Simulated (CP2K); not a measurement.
**GFN2-xTB run of CH3BSe2 (SMILES [Se]=CB[SeH])**

What is the energy difference between two shapes of CH3BSe2 at GFN2-xTB? 

The calculation is run with CP2K 2026.2.

## (1) The system as given

The species is CH3BSe2 (7 atoms), meant as a singlet with charge 0. As SMILES, `[Se]=CB[SeH]`. The shape comes from GFN2-xTB, which is rough for such elements, and wasn't checked as a minimum. This is one conformer, not always the lowest.

Bond lengths: Se1–C2 1.775 Å, C2–B3 1.530 Å, B3–Se4 1.887 Å, C2–H5 1.091 Å, B3–H6 1.168 Å, Se4–H7 1.451 Å. Angles: Se1–C2–B3 125.0°, C2–B3–Se4 120.0°, Se1–C2–H5 115.4°, B3–C2–H5 119.6°, C2–B3–H6 122.3°, Se4–B3–H6 117.7°, B3–Se4–H7 98.8°.

## (2) The energy at GFN2-xTB

File molecule.inp:

```
&GLOBAL
   PROJECT molecule
   RUN_TYPE ENERGY
   PRINT_LEVEL MEDIUM
&END GLOBAL
&FORCE_EVAL
   METHOD QS
   &DFT
      CHARGE 0
      MULTIPLICITY 1
      &QS
         METHOD XTB
         EPS_DEFAULT 1.0E-10
         &XTB
            GFN_TYPE TBLITE
            &TBLITE
               METHOD GFN2
            &END TBLITE
            CHECK_ATOMIC_CHARGES F
         &END XTB
      &END QS
      &POISSON
         PERIODIC NONE
         POISSON_SOLVER ANALYTIC
      &END POISSON
      &SCF
         SCF_GUESS ATOMIC
         EPS_SCF 1.0E-07
         MAX_SCF 150
         ADDED_MOS 8
         &DIAGONALIZATION
            ALGORITHM STANDARD
         &END DIAGONALIZATION
         &MIXING
            METHOD DIRECT_P_MIXING
            ALPHA 0.4
         &END MIXING
         &SMEAR ON
            METHOD FERMI_DIRAC
            ELECTRONIC_TEMPERATURE [K] 300
         &END SMEAR
      &END SCF
      &PRINT
         &MOMENTS
            PERIODIC F
            REFERENCE COM
            MAX_MOMENT 1
         &END MOMENTS
         &MO ON
            ENERGIES T
            OCCUPATION_NUMBERS T
            NDIGITS 6
            &EACH
               QS_SCF 0
            &END EACH
            ADD_LAST NUMERIC
         &END MO
         &HIRSHFELD OFF
         &END HIRSHFELD
      &END PRINT
   &END DFT
   &SUBSYS
      &CELL
         ABC [angstrom] 13 13.6 13.2
         PERIODIC NONE
      &END CELL
      &COORD
         Se    -1.675440     1.979830     0.364300
         C     -0.610960     0.675310    -0.196990
         B      0.330030    -0.136030     0.696200
         Se     1.312440    -1.574390    -0.030610
         H     -0.667610     0.452270    -1.263580
         H      0.463850     0.094310     1.833230
         H      0.847690    -1.491300    -1.402540
      &END COORD
      &TOPOLOGY
         &CENTER_COORDINATES
         &END CENTER_COORDINATES
      &END TOPOLOGY
   &END SUBSYS
&END FORCE_EVAL
```

Started as:

```sh
OMP_NUM_THREADS=1 cp2k.psmp -i molecule.inp -o molecule.out
```

Output:

```text
CP2K| version string:                                       CP2K version 2026.2
[...]
 GLOBAL| Method name                                                        CP2K
[...]
 GLOBAL| Run type                                                         ENERGY
[...]
                             - Atoms:                                          7
[...]
                             - Spherical basis functions:                     29
[...]
 Number of electrons:                                                         22
[...]
  *** SCF run converged in    22 steps ***
[...]
  Fermi energy:                                                -0.35547526529733
[...]
 TB_DIPOLE| Moment [Debye]          0.50347624      -0.89007854      -1.13379902
 TB_DIPOLE| Derivative [a.u.]       0.00000000       0.00000000       0.00000000
[...]
 ENERGY| Total FORCE_EVAL ( QS ) energy [hartree]            -11.223046990276700
[...]
```

Run time: 0.22 s. Hardware: 1 thread of Arm Neoverse V2, shared host.

## (3) The distorted shape, same level

File gas.inp:

```
&GLOBAL
    PROJECT gas
    RUN_TYPE ENERGY
    PRINT_LEVEL MEDIUM
&END GLOBAL

&FORCE_EVAL
    METHOD Quickstep
    &DFT
        ! Quickstep
        &QS
            METHOD XTB
            EPS_DEFAULT 1.0E-10
            &XTB
                GFN_TYPE TBLITE
                &TBLITE
                    METHOD GFN2
                &END TBLITE
                CHECK_ATOMIC_CHARGES F
            &END XTB
        &END QS
        ! cluster boundary conditions
        &POISSON
            PERIODIC NONE
            POISSON_SOLVER ANALYTIC
        &END POISSON
        &SCF
            SCF_GUESS ATOMIC
            EPS_SCF 1.0E-07
            MAX_SCF 150
            ADDED_MOS 8
            &DIAGONALIZATION
                ALGORITHM STANDARD
            &END DIAGONALIZATION
            &MIXING
                METHOD DIRECT_P_MIXING
                ALPHA 0.4
            &END MIXING
            &SMEAR ON
                METHOD FERMI_DIRAC
                ELECTRONIC_TEMPERATURE [K] 300
            &END SMEAR
        &END SCF
        ! extra output
        &PRINT
            &MOMENTS
                PERIODIC F
                REFERENCE COM
                MAX_MOMENT 1
            &END MOMENTS
            &MO ON
                ENERGIES T
                OCCUPATION_NUMBERS T
                NDIGITS 6
                &EACH
                    QS_SCF 0
                &END EACH
                ADD_LAST NUMERIC
            &END MO
            &HIRSHFELD OFF
            &END HIRSHFELD
        &END PRINT
    &END DFT
    ! atoms, cell and kinds
    &SUBSYS
        &CELL
            ABC 12.9 13.7 13.3
            PERIODIC NONE
        &END CELL
        &COORD
            Se    -1.607800     1.959336     0.359513
            C     -0.550524     0.642528    -0.041878
            B      0.420066    -0.163121     0.600970
            Se     1.292948    -1.697129     0.031673
            H     -0.685103     0.584057    -1.189349
            H      0.530655     0.109385     1.827412
            H      0.950143    -1.442887    -1.444647
        &END COORD
        &TOPOLOGY
            &CENTER_COORDINATES
            &END CENTER_COORDINATES
        &END TOPOLOGY
    &END SUBSYS
&END FORCE_EVAL
```

Started as:

```sh
OMP_NUM_THREADS=1 cp2k.psmp -i gas.inp > gas.out 2>&1
```

Output:

```text
CP2K| version string:                                       CP2K version 2026.2
[...]
 GLOBAL| Method name                                                        CP2K
[...]
 GLOBAL| Run type                                                         ENERGY
[...]
                             - Atoms:                                          7
[...]
                             - Spherical basis functions:                     29
[...]
 Number of electrons:                                                         22
[...]
  *** SCF run converged in    23 steps ***
[...]
  Fermi energy:                                                -0.35442735207768
[...]
 TB_DIPOLE| Moment [Debye]          0.68281949      -0.92948610      -1.33343561
 TB_DIPOLE| Derivative [a.u.]       0.00000000       0.00000000       0.00000000
[...]
 ENERGY| Total FORCE_EVAL ( QS ) energy [hartree]            -11.195966612158371
[...]
```

Wall time 0.2 s (1 thread of Arm Neoverse V2, shared host).

## (4) Summary of results

At GFN2-xTB:

| quantity | value |
| --- | --- |
| first shape: total energy | -11.22305 Eh |
| first shape: dipole moment (from atomic charges alone) | 1.53 D |
| first shape: HOMO energy | -9.97 eV |
| first shape: LUMO energy | -9.37 eV |
| first shape: HOMO–LUMO gap | 0.60 eV |
| distorted shape: total energy | -11.19597 Eh |
| distorted shape: dipole moment (from atomic charges alone) | 1.76 D |
| distorted shape: HOMO energy | -9.86 eV |
| distorted shape: LUMO energy | -9.43 eV |
| distorted shape: HOMO–LUMO gap | 0.43 eV |
| energy change with the atoms displaced | 0.737 eV |

In words: With the atoms displaced the energy rises by 0.74 eV (71.1 kJ/mol). Mulliken charges (first shape) run from -0.18 on Se4 to +0.25 on B3.
